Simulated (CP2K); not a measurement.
# A workflow on C10H7I (1-iodonaphthalene)

Aim: a structure relaxation (GFN2-xTB), then molecular dynamics (GFN2-xTB) of C10H7I (1-iodonaphthalene). 

The results are computed with CP2K 2026.2.

## (1) The system as given

C10H7I: 18 atoms, total charge 0, spin state singlet. SMILES: `Ic1cccc2ccccc12`. The coordinates come from a GFN2-xTB relaxation. The run starts from this shape.

Some bond lengths: I1–C2 2.124 Å, C2–C3 1.366 Å, C3–C4 1.402 Å, C4–C5 1.365 Å, C5–C6 1.410 Å, C6–C7 1.410 Å, C7–C8 1.366 Å, C8–C9 1.402 Å, C9–C10 1.367 Å, C2–C11 1.412 Å, C6–C11 1.425 Å, C10–C11 1.409 Å, C3–H12 1.079 Å, C4–H13 1.079 Å, C5–H14 1.080 Å, C7–H15 1.081 Å. Some angles: I1–C2–C3 117.3°, I1–C2–C11 120.7°, C3–C2–C11 122.0°, C2–C3–C4 120.1°, C3–C4–C5 120.2°, C4–C5–C6 120.7°, C5–C6–C7 121.3°, C5–C6–C11 119.8°, C7–C6–C11 118.9°, C6–C7–C8 121.1°.

## (2) A structure relaxation at GFN2-xTB (run 1)

File molecule.inp:

```
&GLOBAL
 PROJECT_NAME molecule
 RUN_TYPE GEO_OPT
 PRINT_LEVEL LOW
&END GLOBAL

! ionic moves
&MOTION
 &GEO_OPT
  OPTIMIZER LBFGS
  MAX_ITER 100
  MAX_FORCE 4.5E-04
  RMS_FORCE 3.0E-04
 &END GEO_OPT
 ! extra output
 &PRINT
  &TRAJECTORY
   &EACH
    GEO_OPT 1
   &END EACH
  &END TRAJECTORY
  &FORCES ON
   &EACH
    GEO_OPT 1
   &END EACH
  &END FORCES
  &RESTART OFF
  &END RESTART
  &RESTART_HISTORY OFF
  &END RESTART_HISTORY
 &END PRINT
&END MOTION

&FORCE_EVAL
 METHOD QUICKSTEP
 &DFT
  CHARGE 0
  MULTIPLICITY 1
  &QS
   METHOD XTB
   EPS_DEFAULT 1.0E-10
   &XTB
    GFN_TYPE TBLITE
    &TBLITE
     METHOD GFN2
    &END TBLITE
    CHECK_ATOMIC_CHARGES F
   &END XTB
  &END QS
  ! no periodic images
  &POISSON
   PERIODIC NONE
   POISSON_SOLVER ANALYTIC
  &END POISSON
  ! SCF settings
  &SCF
   SCF_GUESS ATOMIC
   EPS_SCF 1.0E-07
   MAX_SCF 150
   ADDED_MOS 8
   &DIAGONALIZATION
    ALGORITHM STANDARD
   &END DIAGONALIZATION
   &MIXING
    METHOD DIRECT_P_MIXING
    ALPHA 0.4
   &END MIXING
   &SMEAR ON
    METHOD FERMI_DIRAC
    ELECTRONIC_TEMPERATURE [K] 300
   &END SMEAR
  &END SCF
  ! extra output
  &PRINT
   &MOMENTS
    PERIODIC F
    REFERENCE COM
    MAX_MOMENT 1
   &END MOMENTS
   &MULLIKEN OFF
   &END MULLIKEN
   &HIRSHFELD OFF
   &END HIRSHFELD
  &END PRINT
 &END DFT
 &SUBSYS
  ! box in angstrom
  &CELL
   ABC [angstrom] 21.6 20.3 22.4
   PERIODIC NONE
  &END CELL
  &COORD
   I      2.602850    -2.488500     0.875920
   C      1.472520    -1.046840    -0.198630
   C      1.899970    -0.724360    -1.455630
   C      1.195780     0.219550    -2.216510
   C      0.080850     0.819170    -1.705300
   C     -0.377260     0.503020    -0.409690
   C     -1.526110     1.116990     0.130940
   C     -1.964520     0.811410     1.387930
   C     -1.269480    -0.127890     2.162910
   C     -0.153760    -0.743480     1.668670
   C      0.327730    -0.452860     0.377150
   H      2.778580    -1.191540    -1.873420
   H      1.549250     0.461160    -3.207430
   H     -0.468510     1.546740    -2.284630
   H     -2.053340     1.839170    -0.475690
   H     -2.844930     1.288460     1.791760
   H     -1.621140    -0.364610     3.155780
   H      0.371510    -1.465580     2.275880
  &END COORD
  &TOPOLOGY
   &CENTER_COORDINATES
   &END CENTER_COORDINATES
  &END TOPOLOGY
 &END SUBSYS
&END FORCE_EVAL
```

Command:

```bash
$ OMP_NUM_THREADS=1 cp2k.psmp molecule.inp > molecule.out
```

Log:

```text
CP2K| version string:                                       CP2K version 2026.2
 CP2K| Input file name                                              molecule.inp

 GLOBAL| Basis set file name                                           BASIS_SET
 GLOBAL| Potential file name                                           POTENTIAL
 GLOBAL| Coordinate file name                                      __STD_INPUT__
 GLOBAL| Method name                                                        CP2K
 GLOBAL| Project name                                                   molecule
 GLOBAL| Run type                                                        GEO_OPT
 GLOBAL| FFT library                                                       FFTW3
 GLOBAL| Diagonalization library                                       ScaLAPACK
 GLOBAL| Global print level                                                  LOW
 GLOBAL| Total number of message passing processes                             1
 GLOBAL| Number of threads for this process                                    1
 GLOBAL| CPU model name                                 Intel(R) Xeon(R) 6975P-C

 GENERATE|  Preliminary Number of Bonds generated:                             0
 GENERATE|  Achieved consistency in connectivity generation.

                  #####   #####        #     #   #     #       #
                 #     # #     #      #    ##### #     #   # #####  ####
                 #     # #           #       #   ###   #       #   #    #
                 #     #  #####     #        #   #  #  #   #   #   ######
                 #   # #       #   #         #   #   # #   #   #   #
                 #    #  #     #  #          #   #  #  # # #   #    #   #
                  #### #  #####  #           #   ###   ##  #   #     ###

                                   GFN2-xTB
                                 Version 0.0

 TOTAL NUMBERS AND MAXIMUM NUMBERS

  Total number of            - Atomic kinds:                                   3
                             - Atoms:                                         18
                             - Shell sets:                                    30
                             - Shells:                                        30
                             - Primitive Cartesian functions:                112
                             - Cartesian basis functions:                     57
                             - Spherical basis functions:                     56

  Maximum angular momentum of the orbital basis functions:                     2

 SCF PARAMETERS         Density guess:                                    ATOMIC
                        --------------------------------------------------------
                        max_scf:                                             150
                        max_scf_history:                                       0
                        max_diis:                                              4
                        --------------------------------------------------------
                        eps_scf:                                        1.00E-07
                        eps_scf_history:                                0.00E+00
                        eps_diis:                                       1.00E-01
                        eps_eigval:                                     1.00E-05
                        --------------------------------------------------------
                        level_shift [a.u.]:                             0.000000
                        added MOs                                        29    0
                        --------------------------------------------------------
                        Mixing method:                           DIRECT_P_MIXING
                        --------------------------------------------------------
                        Smear method:                                FERMI_DIRAC
                        Electronic temperature [K]:                        300.0
                        Electronic temperature [a.u.]:                  9.50E-04
                        Accuracy threshold:                             1.00E-10
                        --------------------------------------------------------
                        No outer SCF

 *******************************************************************************
 ***                     STARTING GEOMETRY OPTIMIZATION                      ***
 ***                                 L-BFGS                                  ***
 *******************************************************************************

 L-BFGS| RUNNING THE L-BFGS-B CODE
 L-BFGS| Machine precision = 2.220D-16

 L-BFGS| N =           54    M =            5
 L-BFGS| This problem is unconstrained.

 L-BFGS| At X0         0 variables are exactly at the bounds

 --------------------------
 OPTIMIZATION STEP:      1
 --------------------------

 Extrapolation method: initial_guess

 Number of electrons:                                                         54
 Number of occupied orbitals:                                                 27
 Number of molecular orbitals:                                                56

 Number of orbital functions:                                                 56
 Number of independent orbital functions:                                     56

 SCF WAVEFUNCTION OPTIMIZATION

  Step     Update method      Time    Convergence         Total energy    Change
[... 21 lines left out ...]
  *** SCF run converged in    19 steps ***
[... 1 line left out ...]
  Core Hamiltonian energy:                                    -29.28024390632627
  Repulsive potential energy:                                   0.49837366201538
  Electrostatic energy:                                         0.01954351201749
  Self-consistent dispersion energy:                           -0.02032722476530
  Non-self consistent dispersion energy:                        0.00006929477758
[... 1 line left out ...]
  Electronic entropic energy:                                  -0.00000000000000
  Fermi energy:                                                -0.30899894641527
[... 1 line left out ...]
  Total energy:                                               -28.78258466228111
  Total energy (extrapolated to T->0):                        -28.78258466228111
[... 1 line left out ...]
 TB_DIPOLE| Dipole type                                             non-periodic
 TB_DIPOLE| Ref. Point [Bohr]      22.88333884      17.49466673      22.01282471
 TB_DIPOLE| Moment [a.u.]          -0.57263239       0.57763282      -0.24952362
 TB_DIPOLE| Moment [Debye]         -1.45548622       1.46819604      -0.63422572
 TB_DIPOLE| Derivative [a.u.]       0.00000000       0.00000000       0.00000000
[... 16 lines left out ...]
  Step     Update method      Time    Convergence         Total energy    Change
[... 22 lines left out ...]
  *** SCF run converged in    20 steps ***
[... 1 line left out ...]
  Core Hamiltonian energy:                                    -29.14047518734830
  Repulsive potential energy:                                   0.82340486968228
  Electrostatic energy:                                         0.02247306842982
  Self-consistent dispersion energy:                           -0.01990640841668
  Non-self consistent dispersion energy:                        0.00006348218507
[... 1 line left out ...]
  Electronic entropic energy:                                  -0.00000000000000
  Fermi energy:                                                -0.32837035326473
[... 1 line left out ...]
  Total energy:                                               -28.31444017546780
  Total energy (extrapolated to T->0):                        -28.31444017546780
[... 1 line left out ...]
 TB_DIPOLE| Dipole type                                             non-periodic
 TB_DIPOLE| Ref. Point [Bohr]      23.02416811      17.36799142      22.05030813
 TB_DIPOLE| Moment [a.u.]          -0.65610064       0.76209016      -0.47774022
 TB_DIPOLE| Moment [Debye]         -1.66764133       1.93703978      -1.21429441
 TB_DIPOLE| Derivative [a.u.]       0.00000000       0.00000000       0.00000000
[... 14 lines left out ...]
  Step     Update method      Time    Convergence         Total energy    Change
[... 22 lines left out ...]
  *** SCF run converged in    20 steps ***
[... 1 line left out ...]
  Core Hamiltonian energy:                                    -29.28020509799117
  Repulsive potential energy:                                   0.49832844958815
  Electrostatic energy:                                         0.01954936201212
  Self-consistent dispersion energy:                           -0.02032691328866
  Non-self consistent dispersion energy:                        0.00006928984004
[... 1 line left out ...]
  Electronic entropic energy:                                  -0.00000000000000
  Fermi energy:                                                -0.30901549248087

  Total energy:                                               -28.78258490983952
  Total energy (extrapolated to T->0):                        -28.78258490983952

 TB_DIPOLE| Dipole type                                             non-periodic
 TB_DIPOLE| Ref. Point [Bohr]      22.88345853      17.49455907      22.01285656
 TB_DIPOLE| Moment [a.u.]          -0.57275808       0.57781193      -0.24964230
 TB_DIPOLE| Moment [Debye]         -1.45580569       1.46865128      -0.63452737
 TB_DIPOLE| Derivative [a.u.]       0.00000000       0.00000000       0.00000000

 ENERGY| Total FORCE_EVAL ( QS ) energy [hartree]            -28.782584909839517

 L-BFGS| At iterate    1    f= -2.87826D+01    |proj g|=  1.45754D-04

 OPT| **************************************************************************
 OPT| Step number                                                              1
 OPT| Optimization method                                                  LBFGS
 OPT| Total energy [hartree]                                      -28.7825849098
 OPT| Effective energy change [hartree]                            -0.0000002476
 OPT| Decrease in energy                                                     YES
 OPT| Used time [s]                                                        0.186
 OPT|
 OPT| Maximum step size                                             0.0002905072
 OPT| Convergence limit for maximum step size                       0.0030000000
 OPT| Maximum step size is converged                                         YES
 OPT|
 OPT| RMS step size                                                 0.0001156508
 OPT| Convergence limit for RMS step size                           0.0015000000
 OPT| RMS step size is converged                                             YES
 OPT|
 OPT| Maximum gradient                                              0.0001457536
 OPT| Convergence limit for maximum gradient                        0.0004500000
 OPT| Maximum gradient is converged                                          YES
 OPT|
 OPT| RMS gradient                                                  0.0000466787
 OPT| Convergence limit for RMS gradient                            0.0003000000
 OPT| RMS gradient is converged                                              YES
 OPT| **************************************************************************
 OPT| Estimated peak process memory after this step [MiB]                    191

 *******************************************************************************
 ***                    GEOMETRY OPTIMIZATION COMPLETED                      ***
 *******************************************************************************

 write_final_structure: Optimization converged, writing XYZ file gladly:
  molecule-FINAL-1_1.xyz

 write_final_structure: Optimization converged, writing CIF file gladly:
  molecule-FINAL-1_1.cif

 write_final_structure: Done!

                    Reevaluating energy at the minimum

 Extrapolation method: ASPC

 Number of electrons:                                                         54
 Number of occupied orbitals:                                                 27
 Number of molecular orbitals:                                                56

 Number of orbital functions:                                                 56
 Number of independent orbital functions:                                     56

 SCF WAVEFUNCTION OPTIMIZATION

  Step     Update method      Time    Convergence         Total energy    Change
  ------------------------------------------------------------------------------
     1 TBLite/Diag 0.40E+00    0.0     0.00000007       -28.7825849098 -2.88E+01

  *** SCF run converged in     1 steps ***

  Core Hamiltonian energy:                                    -29.28020509299281
  Repulsive potential energy:                                   0.49832844958815
  Electrostatic energy:                                         0.01954935712354
  Self-consistent dispersion energy:                           -0.02032691339842
  Non-self consistent dispersion energy:                        0.00006928984004
  Correction for halogen bonding:                               0.00000000000000
  Electronic entropic energy:                                  -0.00000000000000
  Fermi energy:                                                -0.30901549554080

  Total energy:                                               -28.78258490983951
  Total energy (extrapolated to T->0):                        -28.78258490983951

 TB_DIPOLE| Dipole type                                             non-periodic
 TB_DIPOLE| Ref. Point [Bohr]      22.88345853      17.49455907      22.01285656
 TB_DIPOLE| Moment [a.u.]          -0.57275841       0.57781198      -0.24964191
 TB_DIPOLE| Moment [Debye]         -1.45580653       1.46865143      -0.63452639
 TB_DIPOLE| Derivative [a.u.]       0.00000000       0.00000000       0.00000000

 ENERGY| Total FORCE_EVAL ( QS ) energy [hartree]            -28.782584909839507

 MEMORY| Estimated peak process memory [MiB]                                 192

 -------------------------------------------------------------------------------
 -                                                                             -
 -                                T I M I N G                                  -
 -                                                                             -
 -------------------------------------------------------------------------------
 SUBROUTINE                       CALLS  ASD         SELF TIME        TOTAL TIME
                                MAXIMUM       AVERAGE  MAXIMUM  AVERAGE  MAXIMUM
 CP2K                                 1  1.0    0.003    0.003    0.203    0.203
 cp_geo_opt                           1  2.0    0.000    0.000    0.195    0.195
 geoopt_lbfgs                         1  3.0    0.000    0.000    0.195    0.195
 cp_eval_at                           4  4.8    0.000    0.000    0.194    0.194
 cp_opt_gopt_step                     1  4.0    0.000    0.000    0.186    0.186
 qs_forces                            3  6.0    0.000    0.000    0.185    0.185
 qs_energies                          4  6.5    0.000    0.000    0.177    0.177
 scf_env_do_scf                       4  7.5    0.000    0.000    0.155    0.155
 scf_env_do_scf_inner_loop           60  9.0    0.018    0.018    0.154    0.154
 qs_scf_new_mos                      60 10.0    0.001    0.001    0.099    0.099
 cp_dbcsr_plus_fm_fm_t               67 11.9    0.001    0.001    0.044    0.044
 calculate_dm_sparse                 64 10.9    0.000    0.000    0.043    0.043
 rebuild_ks_matrix                   63 10.8    0.000    0.000    0.036    0.036
 build_tblite_ks_matrix              63 11.8    0.035    0.035    0.036    0.036
 dbcsr_multiply_generic              73 12.9    0.002    0.002    0.034    0.034
 -------------------------------------------------------------------------------

 -------------------------------------------------------------------------------
```

Wall time 1.1 s (1 thread of Intel Xeon 6975P-C (Granite Rapids), shared host); peak memory 0.19 GiB.

[end of part 1 of 2]
